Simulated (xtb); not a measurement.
# CH5AlBrS− (SMILES C[S][AlH2-][Br]): GFN2-xTB

Aim: the vertical singlet–triplet gap of CH5AlBrS− at GFN2-xTB, from 2 runs. 

The calculation is run with xtb 6.7.1.

1 further run of the same task is left out (set aside as unsound or not needed).

## 1. Starting point

CH5AlBrS− has 9 atoms, charge -1, and is taken as a singlet. As SMILES, `C[S][AlH2-][Br]`. The shape comes from GFN2-xTB, which is rough for such elements, and wasn't checked as a minimum. This is one conformer, not always the lowest.

Bond lengths: C1–S2 1.826 Å, S2–Al3 2.282 Å, Al3–Br4 2.311 Å, C1–H5 1.088 Å, C1–H6 1.093 Å, C1–H7 1.088 Å, Al3–H8 1.569 Å, Al3–H9 1.587 Å. Some angles: C1–S2–Al3 94.7°, S2–Al3–Br4 112.6°, S2–C1–H5 109.4°, S2–C1–H6 110.3°, S2–C1–H7 108.2°, S2–Al3–H8 107.9°, S2–Al3–H9 104.2°, Br4–Al3–H8 109.4°, Br4–Al3–H9 105.8°, H5–C1–H6 109.9°.

## 2. Energy and forces at GFN2-xTB

The input, input.inp:

```
$chrg -1
$spin 0
$end
```

The input, struc.xyz:

```xyz
9

C     -0.01323     1.28592    -0.83796
S      1.39947     0.18008    -0.49755
Al     0.22436    -1.20746     0.88056
Br    -1.50758    -2.28162    -0.20932
H     -0.37699     1.10641    -1.84797
H     -0.81497     1.10837    -0.11707
H      0.33080     2.31374    -0.74740
H      1.22075    -2.27552     1.45222
H     -0.46260    -0.22991     1.92448
```

Launch:

```sh
$ xtb struc.xyz --gfn 2 -I input.inp --grad -P 1 | tee struc.out
```

What it wrote:

```text
* xtb version 6.7.1
[...]
          :  # basis functions                  39          :
[...]
          :  # electrons                        26          :
[...]
          :  Hamiltonian                  GFN2-xTB          :
[...]
          :  net charge                         -1          :
          :  unpaired electrons                  0          :
[...]
   *** convergence criteria satisfied after 15 iterations ***
[...]
         ::                     SUMMARY                     ::
         :::::::::::::::::::::::::::::::::::::::::::::::::::::
         :: total energy             -13.463250759489 Eh    ::
         :: gradient norm              0.000451686966 Eh/a0 ::
         :: HOMO-LUMO gap              4.499165304452 eV    ::
         ::.................................................::
         :: SCC energy               -13.545275236559 Eh    ::
         :: -> isotropic ES            0.141976777006 Eh    ::
         :: -> anisotropic ES         -0.013192481069 Eh    ::
         :: -> anisotropic XC         -0.017841458428 Eh    ::
         :: -> dispersion             -0.008806162544 Eh    ::
         :: repulsion energy           0.082024477070 Eh    ::
         :: add. restraining           0.000000000000 Eh    ::
         :: total charge              -1.000000000000 e     ::
         :::::::::::::::::::::::::::::::::::::::::::::::::::::
[...]
        13        2.0000           -0.2116653              -5.7597 (HOMO)
        14                         -0.0463240              -1.2605 (LUMO)
[...]
     #   Z          covCN         q      C6AA      α(0)
     1   6 C        3.753     0.002    20.601     6.472
     2  16 S        1.801    -0.511   164.123    21.563
     3  13 Al       3.380     0.400    92.675    19.617
     4  35 Br       0.791    -0.383   195.492    22.542
     5   1 H        0.925     0.022     2.708     2.573
     6   1 H        0.924     0.037     2.484     2.465
     7   1 H        0.925     0.014     2.829     2.630
     8   1 H        0.876    -0.289    20.749     7.132
     9   1 H        0.871    -0.292    21.311     7.229
[...]
     #   Z sym  total        # sym  WBO       # sym  WBO       # sym  WBO
 ---------------------------------------------------------------------------
     1   6 C    3.994 --     2 S    0.995     7 H    0.988     5 H    0.988
                             6 H    0.963
     2  16 S    1.918 --     1 C    0.995     3 Al   0.825
     3  13 Al   3.568 --     4 Br   1.003     8 H    0.829     9 H    0.828
                             2 S    0.825
     4  35 Br   1.073 --     3 Al   1.003
     5   1 H    1.000 --     1 C    0.988
     6   1 H    0.999 --     1 C    0.963
     7   1 H    1.000 --     1 C    0.988
     8   1 H    0.917 --     3 Al   0.829
     9   1 H    0.915 --     3 Al   0.828
 ---------------------------------------------------------------------------
[...]
molecular dipole:
                 x           y           z       tot (Debye)
 q only:       -0.567       2.122      -0.662
   full:        0.167       2.822       0.097       7.190
molecular quadrupole (traceless):
[...]
          | TOTAL ENERGY              -13.463250759489 Eh   |
          | GRADIENT NORM               0.000451686966 Eh/α |
          | HOMO-LUMO GAP               4.499165304452 eV   |
           -------------------------------------------------
[...]
```

Standard error:

```text
normal termination of xtb
```

Run time: 0.034 s. Hardware: 1 thread of Intel Xeon 6975P-C (Granite Rapids), shared host.

## 3. The triplet, same level

The input, xtb.inp:

```
$chrg -1
$spin 2
$end
```

The input, in.coord:

```
$coord angs
    -0.0132300     1.2859200    -0.8379600  C
     1.3994700     0.1800800    -0.4975500  S
     0.2243600    -1.2074600     0.8805600  Al
    -1.5075800    -2.2816200    -0.2093200  Br
    -0.3769900     1.1064100    -1.8479700  H
    -0.8149700     1.1083700    -0.1170700  H
     0.3308000     2.3137400    -0.7474000  H
     1.2207500    -2.2755200     1.4522200  H
    -0.4626000    -0.2299100     1.9244800  H
$end
```

Launch:

```sh
$ xtb in.coord --grad --gfn 2 --input xtb.inp > out.txt 2> xtb.err
```

What it wrote:

```text
* xtb version 6.7.1
[...]
          :  # basis functions                  39          :
[...]
          :  # electrons                        26          :
[...]
          :  Hamiltonian                  GFN2-xTB          :
[...]
          :  net charge                         -1          :
          :  unpaired electrons                  2          :
[...]
   *** convergence criteria satisfied after 19 iterations ***
[...]
         ::                     SUMMARY                     ::
         :::::::::::::::::::::::::::::::::::::::::::::::::::::
         :: total energy             -13.279567205024 Eh    ::
         :: gradient norm              0.101857155882 Eh/a0 ::
         :: HOMO-LUMO gap              1.301144668866 eV    ::
         ::.................................................::
         :: SCC energy               -13.361591682095 Eh    ::
         :: -> isotropic ES            0.130948147136 Eh    ::
         :: -> anisotropic ES         -0.012608097448 Eh    ::
         :: -> anisotropic XC         -0.020568497321 Eh    ::
         :: -> dispersion             -0.008603383496 Eh    ::
         :: repulsion energy           0.082024477070 Eh    ::
         :: add. restraining           0.000000000000 Eh    ::
         :: total charge              -1.000000000000 e     ::
         :::::::::::::::::::::::::::::::::::::::::::::::::::::
[...]
        14        1.0000           -0.0414989              -1.1292 (HOMO)
        15                          0.0063173               0.1719 (LUMO)
[...]
     #   Z          covCN         q      C6AA      α(0)
     1   6 C        3.753    -0.069    21.889     6.672
     2  16 S        1.801    -0.392   158.344    21.180
     3  13 Al       3.380     0.369    93.357    19.689
     4  35 Br       0.791    -0.366   194.999    22.514
     5   1 H        0.925    -0.003     3.113     2.759
     6   1 H        0.924     0.011     2.873     2.651
     7   1 H        0.925    -0.019     3.404     2.885
     8   1 H        0.876    -0.254    16.006     6.264
     9   1 H        0.871    -0.276    18.894     6.807
[...]
     #   Z sym  total        # sym  WBO       # sym  WBO       # sym  WBO
 ---------------------------------------------------------------------------
     1   6 C    3.844 --     7 H    0.972     5 H    0.961     6 H    0.940
                             2 S    0.874
     2  16 S    1.710 --     1 C    0.874     3 Al   0.751
     3  13 Al   3.526 --     4 Br   0.994     9 H    0.826     8 H    0.821
                             2 S    0.751
     4  35 Br   1.076 --     3 Al   0.994
     5   1 H    0.984 --     1 C    0.961
     6   1 H    0.987 --     1 C    0.940
     7   1 H    0.987 --     1 C    0.972
     8   1 H    0.910 --     3 Al   0.821
     9   1 H    0.910 --     3 Al   0.826
 ---------------------------------------------------------------------------
[...]
molecular dipole:
                 x           y           z       tot (Debye)
 q only:       -0.207       1.582      -0.428
   full:        0.248       2.617       0.177       6.696
molecular quadrupole (traceless):
[...]
          | TOTAL ENERGY              -13.279567205024 Eh   |
          | GRADIENT NORM               0.101857155882 Eh/α |
          | HOMO-LUMO GAP               1.301144668866 eV   |
           -------------------------------------------------
[...]
```

Standard error:

```text
normal termination of xtb
```

It took 0.034 s on 1 thread of Intel Xeon 6975P-C (Granite Rapids), shared host.

## 4. Summary of results

At GFN2-xTB:

| quantity | value |
| --- | --- |
| singlet: total energy | -13.46325 Eh |
| singlet: HOMO energy | -5.76 eV |
| singlet: LUMO energy | -1.26 eV |
| singlet: HOMO–LUMO gap | 4.50 eV |
| singlet: dispersion energy | -23.12 kJ/mol |
| singlet: largest force on an atom | 0.014 eV/Å |
| singlet: mean polarisability (D4 model) | 92.2 bohr³ |
| triplet: total energy | -13.27957 Eh |
| triplet: HOMO energy (partly filled) | -1.13 eV |
| triplet: LUMO energy | 0.17 eV |
| triplet: dispersion energy | -22.59 kJ/mol |
| triplet: largest force on an atom | 3.893 eV/Å |
| triplet: mean polarisability (D4 model) | 91.4 bohr³ |
| vertical energy of the triplet above the singlet | 4.998 eV |

In words: The method runs without spin polarisation, so open shells lack the exchange term that lowers high spin: such gaps come out too high and can have the wrong sign. At this shape the triplet lies 5.00 eV (482 kJ/mol) above the singlet. For an anion a state so high probably lies above electron detachment. Mulliken charges (singlet) run from -0.51 on S2 to +0.40 on Al3.
